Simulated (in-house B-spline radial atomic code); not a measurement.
**Lv⁷⁰⁺: ionisation energy by several methods**

How far do functionals differ on the ionisation energy of Lv⁷⁰⁺? Each run solves Lv⁷⁰⁺ and then the next ion ([Kr] 4d9).

The numbers are computed with in-house B-spline radial atomic code version 1 (non-relativistic, several functionals, spin-polarised, exact exchange averaged over the configuration; spherical all-electron atom at the radial basis limit), except any that are marked as measured or tabulated.

### 1 The atom as given

```
element       : livermorium (Z = 116)
charge        : +70
electrons     : 46
configuration : [Kr] 4d10
nucleus       : point
```

Outer shells as boxes (Hund's rule):

[Kr] 4d10
```
[Kr] core
4d [↑↓][↑↓][↑↓][↑↓][↑↓]
```

Where spins are not typed, each open shell is filled with up spins first.

The configuration is taken from the isoelectronic series, and need not be the lowest at this charge.

### 2 BHandHLYP

Input settings:

```ini
Z = 116
electrons = 46.0
configuration = [Kr] 4d10
hamiltonian = nr
method = bhandhlyp
spin_polarised = True
exact_exchange = averaged over the configuration
```

Command:

```bash
> python run_scf.py task.json out
```

One command runs all members of the session, one after another, from task.json.

Main fields of the result record, rounded:

```text
{
  "status": "converged",
  "scf [iteration, energy, orbital gradient]": [
    [1, -40129.4522254, 19.0],
    [2, -40390.4580045, 1.96],
    [3, -40394.9194336, 0.831],
    [4, -40395.7466727, 0.355],
    [5, -40395.9300848, 0.0489],
    [6, -40395.9338606, 0.000161],
    [7, -40395.9338606, 2.36e-06],
    [8, -40395.9338606, 7.09e-08]
  ],
  "energy [hartree]": {"total": -40395.9338606, "kinetic": 40393.3880846, "nuclear": -87712.9646988, "coulomb": 7379.87516407, "exact_exchange": -226.681148259, "xc": -229.551262223},
  "orbitals [hartree, bohr; up spins, the down spins are equal]": [
    ["name", "occ", "eps", "<r>", "<r^2>", "<1/r>", "r_max", "density_at_nucleus", "spin_orbit_zeta"],
    ["1s up", 1.0, -6142.235, 0.013016, 0.00022622, 115.43, 0.0086496, 492050.0, "-"],
    ["2s up", 1.0, -1245.5244, 0.053994, 0.0034117, 27.656, 0.046496, 56430.0, "-"],
    ["2p up", 3.0, -1217.52, 0.045433, 0.0024922, 27.697, 0.0359, "-", 175.61],
    ["3s up", 1.0, -446.73701, 0.13036, 0.019318, 11.291, 0.12309, 14063.0, "-"],
    ["3p up", 3.0, -432.97235, 0.1229, 0.017411, 11.252, 0.11481, "-", 42.958],
    ["3d up", 5.0, -407.74232, 0.10557, 0.012878, 11.187, 0.088658, "-", 7.4336],
    ["4s up", 1.0, -216.26648, 0.25202, 0.071264, 5.7538, 0.2505, 4837.5, "-"],
    ["4p up", 3.0, -209.54357, 0.2471, 0.068986, 5.7045, 0.24496, "-", 14.602],
    ["4d up", 5.0, -197.38479, 0.23456, 0.062799, 5.6089, 0.22903, "-", 2.4598]
  ],
  "sum_r [bohr^k]": {"-1": 756.1462, "1": 6.792651, "2": 1.478544},
  "density_at_nucleus [bohr^-3]": 1134766.0,
  "spin_density_at_nucleus [bohr^-3]": 0.0,
  "mass_velocity [hartree]": -15832.24,
  "darwin [hartree]": 11010.7,
  "radius_at_0.001 [bohr]": 0.6958,
  "radius_enclosing_fraction [bohr]": {"0.5": 0.1219, "0.9": 0.2938, "0.99": 0.4097},
  "slater [hartree]": {
    "F0(4p up,4p up)": 3.6244,
    "F2(4p up,4p up)": 1.887,
    "F0(4p up,4p down)": 3.6244,
    "F2(4p up,4p down)": 1.887,
    "F0(4p up,4d up)": 3.7103,
    "F2(4p up,4d up)": 1.8878,
    "G1(4p up,4d up)": 2.2386,
    "G3(4p up,4d up)": 1.4624,
    "F0(4p up,4d down)": 3.7103,
    "F2(4p up,4d down)": 1.8878,
    "F0(4p down,4p down)": 3.6244,
    "F2(4p down,4p down)": 1.887,
    "F0(4p down,4d up)": 3.7103,
    "F2(4p down,4d up)": 1.8878,
    "F0(4p down,4d down)": 3.7103,
    "F2(4p down,4d down)": 1.8878,
    "G1(4p down,4d down)": 2.2386,
    "G3(4p down,4d down)": 1.4624,
    "F0(4d up,4d up)": 3.8218,
    "F2(4d up,4d up)": 1.9502,
    "F4(4d up,4d up)": 1.3326,
    "F0(4d up,4d down)": 3.8218,
    "F2(4d up,4d down)": 1.9502,
    "F4(4d up,4d down)": 1.3326,
    "F0(4d down,4d down)": 3.8218,
    "F2(4d down,4d down)": 1.9502,
    "F4(4d down,4d down)": 1.3326
  },
  "ionisation_energy [hartree]": 198.237883
}
```

It took 0.64 s on 1 thread, shared host.

The run also solves the next ion with the same method; the record keeps the difference, ionisation_energy. radius_at_0.001 is where the density falls to 0.001 electrons per bohr³.

Radial density 4πr²n(r) and radial functions P(r) = rR(r):

| r (bohr) | 4πr²n | 4p down | 4d down |
| --- | --- | --- | --- |
| 0.000885 | 9.096 | 0.0065 | 0.0000 |
| 0.00127 | 17.13 | 0.0131 | 0.0001 |
| 0.00183 | 31.24 | 0.0263 | 0.0004 |
| 0.00263 | 53.63 | 0.0518 | 0.0012 |
| 0.00379 | 85.27 | 0.1004 | 0.0034 |
| 0.00544 | 120.6 | 0.1874 | 0.0096 |
| 0.00783 | 147.0 | 0.3360 | 0.0260 |
| 0.0113 | 150.8 | 0.5644 | 0.0685 |
| 0.0162 | 143.2 | 0.8459 | 0.1672 |
| 0.0233 | 165.1 | 1.0692 | 0.3786 |
| 0.0335 | 215.4 | 0.9614 | 0.7578 |
| 0.0482 | 217.3 | 0.2159 | 1.2604 |
| 0.0693 | 198.8 | -0.9951 | 1.5371 |
| 0.0997 | 207.7 | -1.4839 | 0.9174 |
| 0.143 | 122.2 | -0.0293 | -0.7994 |
| 0.206 | 108.1 | 2.0993 | -2.2927 |
| 0.296 | 72.26 | 2.0846 | -1.9027 |
| 0.426 | 7.396 | 0.6752 | -0.6072 |
| 0.613 | 0.06440 | 0.0610 | -0.0590 |
| 0.882 | 1.916e-05 | 0.0010 | -0.0011 |

Clear maxima of the radial density (full grid of the record): 0.0094, 0.040, 0.083, 0.21 bohr.

X-ray form factor of the spherical density:

| sinθ/λ (1/Å) | f (electrons) |
| --- | --- |
| 0 | 46.000 |
| 0.1 | 45.891 |
| 0.2 | 45.567 |
| 0.3 | 45.035 |
| 0.4 | 44.305 |
| 0.6 | 42.315 |
| 0.8 | 39.753 |
| 1 | 36.807 |
| 1.4 | 30.529 |
| 1.8 | 24.790 |
| 2.5 | 17.810 |
| 4 | 11.411 |
| 6 | 6.241 |

### 3 B3LYP

The settings differ from step 2 so:

```diff
@@ -4,3 +4,3 @@
 hamiltonian = nr
-method = bhandhlyp
+method = b3lyp
 spin_polarised = True
```

Main fields:

```text
{
  "status": "converged",
  "scf [iteration, energy, orbital gradient]": [
    [1, -40128.9131873, 19.0],
    [2, -40388.8654643, 2.11],
    [3, -40394.1934561, 0.88],
    [4, -40395.1546426, 0.37],
    [5, -40395.3586424, 0.0562],
    [6, -40395.3637886, 0.000118],
    [7, -40395.3637886, 3.96e-07]
  ],
  "energy [hartree]": {"total": -40395.3637886, "kinetic": 40392.1899206, "nuclear": -87711.9643456, "coulomb": 7380.06454819, "exact_exchange": -90.6688740164, "xc": -364.985037806},
  "orbitals [hartree, bohr; up spins, the down spins are equal]": [
    ["name", "occ", "eps", "<r>"],
    ["1s up", 1.0, -6132.4659, 0.013016],
    ["2s up", 1.0, -1241.2678, 0.054001],
    ["2p up", 3.0, -1213.6734, 0.045428],
    ["3s up", 1.0, -444.69565, 0.13043],
    ["3p up", 3.0, -431.16185, 0.12294],
    ["3d up", 5.0, -406.23876, 0.10562],
    ["4s up", 1.0, -215.22549, 0.25211],
    ["4p up", 3.0, -208.65725, 0.2471],
    ["4d up", 5.0, -196.80327, 0.23442]
  ],
  "sum_r [bohr^k]": {"-1": 756.1376, "1": 6.792257, "2": 1.478338},
  "ionisation_energy [hartree]": 198.207803
}
```

Run time: 0.33 s. Hardware: 1 thread, shared host.

### 4 TPSSh

The settings differ from step 3 so:

```diff
@@ -4,3 +4,3 @@
 hamiltonian = nr
-method = b3lyp
+method = tpssh
 spin_polarised = True
```

Main fields:

```text
{
  "status": "converged",
  "scf [iteration, energy, orbital gradient]": [
    [1, -40394.4778093, 0.178],
    [2, -40394.4820155, 0.00197],
    [3, -40394.4820189, 0.000882],
    [4, -40394.4820195, 0.000398],
    [5, -40394.4820196, 4.25e-05],
    [6, -40394.4820196, 1.45e-06],
    [7, -40394.4820196, 2.53e-08]
  ],
  "energy [hartree]": {"total": -40394.4820196, "kinetic": 40391.614907, "nuclear": -87710.8359312, "coulomb": 7379.50139877, "exact_exchange": -45.3339513739, "xc": -409.428442815},
  "orbitals [hartree, bohr; up spins, the down spins are equal]": [
    ["name", "occ", "eps", "<r>"],
    ["1s up", 1.0, -6131.3904, 0.013013],
    ["2s up", 1.0, -1240.1107, 0.053998],
    ["2p up", 3.0, -1212.3903, 0.04543],
    ["3s up", 1.0, -444.12898, 0.1304],
    ["3p up", 3.0, -430.59637, 0.12293],
    ["3d up", 5.0, -405.73374, 0.10563],
    ["4s up", 1.0, -215.04428, 0.25205],
    ["4p up", 3.0, -208.46, 0.24709],
    ["4d up", 5.0, -196.61973, 0.23446]
  ],
  "sum_r [bohr^k]": {"-1": 756.1279, "1": 6.792627, "2": 1.478399},
  "ionisation_energy [hartree]": 198.202499
}
```

Wall time 0.51 s (1 thread, shared host).

Meta-GGA runs start from a PBE run whose iterations are not counted.

### 5 Results

| method | rung | total energy (hartree) | ΔSCF (eV) | −ε highest (eV) |
| --- | --- | --- | --- | --- |
| BHandHLYP | global hybrid | -40395.9339 | 5394.33 | 5371.11 (4d up) |
| B3LYP | global hybrid | -40395.3638 | 5393.51 | 5355.29 (4d up) |
| TPSSh | global hybrid | -40394.4820 | 5393.36 | 5350.30 (4d up) |

For the ionisation energy the methods span 0.96 eV, from TPSSh (5393.36 eV) to BHandHLYP (5394.33 eV), which is 0.018 % of the mean. No tabulated value is at hand. Relativistic terms that a run leaves out are large in so heavy an atom.

What each method cost (CPU seconds, one thread, shared host; runs marked * also made radial tables):

| method | CPU time |
| --- | --- |
| B3LYP | 0.33 s |
| TPSSh | 0.5 s |
| BHandHLYP* | 0.64 s |
